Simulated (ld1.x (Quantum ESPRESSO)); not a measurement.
**Pseudopotential generation for ruthenium: TM, LDA (PW92)**

Task: generate the file, and judge it by its errors in other configurations, its logarithmic derivatives, its ghosts and its cutoff.

Program: ld1.x (Quantum ESPRESSO) 7.5. Reference atom: LDA (PW92), scalar-relativistic, spherical and spin-unpolarised. All values are calculated.

## (1) Starting point

The settings as typed:

```json
{
 "element": "ruthenium (Ru, Z = 44)",
 "type": "norm-conserving Troullier–Martins (Kleinman–Bylander form)",
 "frozen core": "[Ar] 3d10",
 "valence charge": "16",
 "reference configuration": "4s2 4p6 4d7 5s0.5 5p0 (charge +0.5)",
 "partial waves": "4p (bound): rc 1.75 bohr; 4d (bound): rc 1.95 bohr; 4s (bound): rc 1.65 bohr",
 "occupied shells without a wave": "5s",
 "local potential": "the s channel",
 "core correction": "Bessel-smoothed model core, default radius (core density twice the valence density)"
}
```

An earlier all-electron run gives the scale for the radii.

All-electron outer shells of the reference configuration (LDA (PW92), scalar-relativistic, ld1.x):

```csv
shell,level (eV),outermost node (bohr),outermost maximum (bohr)
3p,-450.43,0.16,0.36
3d,-277.01,–,0.30
4s,-80.02,0.48,0.91
4p,-50.12,0.49,0.98
4d,-8.96,0.48,1.21
5s,-7.58,1.23,2.66
5p,-3.54,1.40,3.46
```

## (2) Generating the potential

Input file Ru.in:

```
 &input
   title='Ru', zed=44., rel=1, dft='PW', iswitch=3,
   config='[Kr] 4d7 5s0.5 5p0',
   nld=3, rlderiv=2.15, eminld=-8.0, emaxld=5.0, deld=0.04
 /
 &inputp
   pseudotype=2, tm=.true., lloc=0,
   nlcc=.true., new_core_ps=.true.,
   file_pseudopw='Ru.UPF', file_wfcaegen='ae.wfc', file_wfcncgen='nc.wfc', file_beta='beta', file_chi='chi'
 /
3
4P  2  1   6.00   0.00  1.75  1.75  0.0
4D  3  2   7.00   0.00  1.95  1.95  0.0
4S  1  0   2.00   0.00  1.65  1.65  0.0
 &test
   configts(1)='4s2 4p6 4d7 5s0.5 5p0'
 /
```

Launch:

```console
$ ld1.x < Ru.in > Ru.out
```

What the program wrote to Ru.out (without the banner and most projector matrices):

```text
     Program LD1 v.7.5
     --------------------------- All-electron run ----------------------------

     Ru
     scalar relativistic calculation

     atomic number is 44.00
     dft =PW   lsd =0 sic =0 latt =0  beta=0.20 tr2=1.0E-14
     Exchange-correlation= PW
                           (   1   4   0   0   0   0   0)
     mesh =1233 r(mesh) = 101.06970 a.u. xmin = -7.00 dx = 0.01250
     1 Ry =  13.60569312 eV, c = 137.03599908

     n l     nl                  e(Ry)          e(Ha)          e(eV)
     1 0     1S 1( 2.00)     -1610.5102      -805.2551    -21912.1077
     2 0     2S 1( 2.00)      -231.8376      -115.9188     -3154.3117
     2 1     2P 1( 6.00)      -207.8121      -103.9060     -2827.4273
     3 0     3S 1( 2.00)       -41.0010       -20.5005      -557.8473
     3 1     3P 1( 6.00)       -33.1059       -16.5530      -450.4290
     4 0     4S 1( 2.00)        -5.8811        -2.9405       -80.0164
     4 1     4P 1( 6.00)        -3.6838        -1.8419       -50.1201
     3 2     3D 1(10.00)       -20.3599       -10.1800      -277.0107
     4 2     4D 1( 7.00)        -0.6583        -0.3292        -8.9571
     5 0     5S 1( 0.50)        -0.5569        -0.2785        -7.5772
     5 1     5P 1( 0.00)        -0.2601        -0.1301        -3.5392

     final scf error:  6.4E-15 reached in  30 iterations

     Etot =   -9052.335041 Ry,   -4526.167520 Ha, -123163.292611 eV

     Ekin =    9358.370751 Ry,    4679.185376 Ha,  127327.120571 eV
     Encl =  -21834.839191 Ry,  -10917.419596 Ha, -297078.121429 eV
     Eh   =    3681.664705 Ry,    1840.832353 Ha,   50091.600161 eV
     Exc  =    -257.531306 Ry,    -128.765653 Ha,   -3503.891913 eV

     normalization and overlap integrals

     s(1S/1S) =  1.000000  <r> =   0.0335  <r2> =    0.0015  r(max) =   0.0216
     s(2S/2S) =  1.000000  <r> =   0.1458  <r2> =    0.0251  r(max) =   0.1229
     s(2P/2P) =  1.000000  <r> =   0.1270  <r2> =    0.0197  r(max) =   0.0981
     s(3S/3S) =  1.000000  <r> =   0.4035  <r2> =    0.1864  r(max) =   0.3600
     s(3P/3P) =  1.000000  <r> =   0.4036  <r2> =    0.1894  r(max) =   0.3555
     s(4S/4S) =  1.000000  <r> =   1.0180  <r2> =    1.1761  r(max) =   0.9078
     s(4P/4P) =  1.000000  <r> =   1.1280  <r2> =    1.4619  r(max) =   0.9785
     s(3D/3D) =  1.000000  <r> =   0.3844  <r2> =    0.1770  r(max) =   0.3022
     s(4D/4D) =  1.000000  <r> =   1.6755  <r2> =    3.4793  r(max) =   1.2102
     s(5S/5S) =  1.000000  <r> =   3.1576  <r2> =   11.3916  r(max) =   2.6600
     s(5P/5P) =  1.000000  <r> =   4.2583  <r2> =   20.9816  r(max) =   3.4584

     ------------------------ End of All-electron run ------------------------

     --------------------- Generating NC pseudopotential ---------------------

      Generating local pot.: lloc=0, matching radius rcloc =   1.6500

      Computing core charge for nlcc:

       r > 0.66 : true rho core
      Core charge pseudized with two Bessel functions
      Integrated core pseudo-charge :  16.84

      Wfc   4P  rcut= 1.761  Using Troullier-Martins method

      Wfc   4D  rcut= 1.946  Using Troullier-Martins method

     ------------------- End of pseudopotential generation -------------------

     [... the all-electron block is printed once more ...]


     Computing logarithmic derivative in   2.13738
     Computing logarithmic derivative in   2.13738
     Computing the partial wave expansion
       no projector for channel:   0
     R is outside the sphere for l=    1 j= 0.00
     R is outside the sphere for l=    2 j= 0.00

     ---------------------- Testing the pseudopotential ----------------------

     Ru
     scalar relativistic calculation

     atomic number is 44.00   valence charge is 16.00
     dft =PW   lsd =0 sic =0 latt =0  beta=0.20 tr2=1.0E-14
     mesh =1233 r(mesh) = 101.06970 xmin = -7.00 dx = 0.01250

     n l     nl             e AE (Ry)        e PS (Ry)    De AE-PS (Ry)
     1 0     4S   1( 2.00)       -5.88110       -5.88110       -0.00000
     2 1     4P   1( 6.00)       -3.68376       -3.68376        0.00000
     3 2     4D   1( 7.00)       -0.65833       -0.65834        0.00000
     2 0     5S   1( 0.50)       -0.55691       -0.66196        0.10505  !
     3 1     5P   1( 0.00)       -0.26013       -0.28147        0.02134  !

     eps = 7.3E-15  iter = 22

     Etot =   -9052.335041 Ry,   -4526.167520 Ha, -123163.292611 eV
     Etotps =  -258.705694 Ry,    -129.352847 Ha,   -3519.870286 eV

     Ekin =      64.672334 Ry,      32.336167 Ha,     879.911932 eV
     Encl =    -383.326466 Ry,    -191.663233 Ha,   -5215.422267 eV
     Ehrt =     157.569437 Ry,      78.784718 Ha,    2143.841400 eV
     Ecxc =     -91.103668 Ry,     -45.551834 Ha,   -1239.528548 eV
     (Ecc =     -67.242330 Ry,     -33.621165 Ha,    -914.878504 eV)
     Epseu=      -6.517331 Ry,      -3.258665 Ha,     -88.672803 eV

     ---------------------- End of pseudopotential test ----------------------
```

Run time: 1.7 s. Hardware: 1 thread of Neoverse-V2, shared host. This counts the later configuration tests of the new file too.

Partial waves on a coarse radial grid (AE all-electron, PS pseudo):

```csv
r (bohr),4d AE,4d PS
0.098,-0.1559,0.0025
0.195,-0.3667,0.0191
0.292,-0.3695,0.0604
0.390,-0.2112,0.1324
0.488,0.0115,0.2326
0.585,0.2324,0.3511
0.682,0.4230,0.4758
0.780,0.5737,0.5940
0.878,0.6821,0.6924
0.975,0.7525,0.7635
1.072,0.7930,0.8067
1.170,0.8103,0.8248
1.268,0.8099,0.8224
1.365,0.7971,0.8059
1.463,0.7754,0.7804
1.560,0.7480,0.7503
1.658,0.7167,0.7174
1.755,0.6836,0.6837
1.852,0.6496,0.6496
1.950,0.6150,0.6150
2.047,0.5812,0.5812
2.145,0.5479,0.5479
2.242,0.5160,0.5160
2.340,0.4851,0.4851
2.438,0.4555,0.4555
2.535,0.4276,0.4276
```

(Part 1 of 2 ends here.)
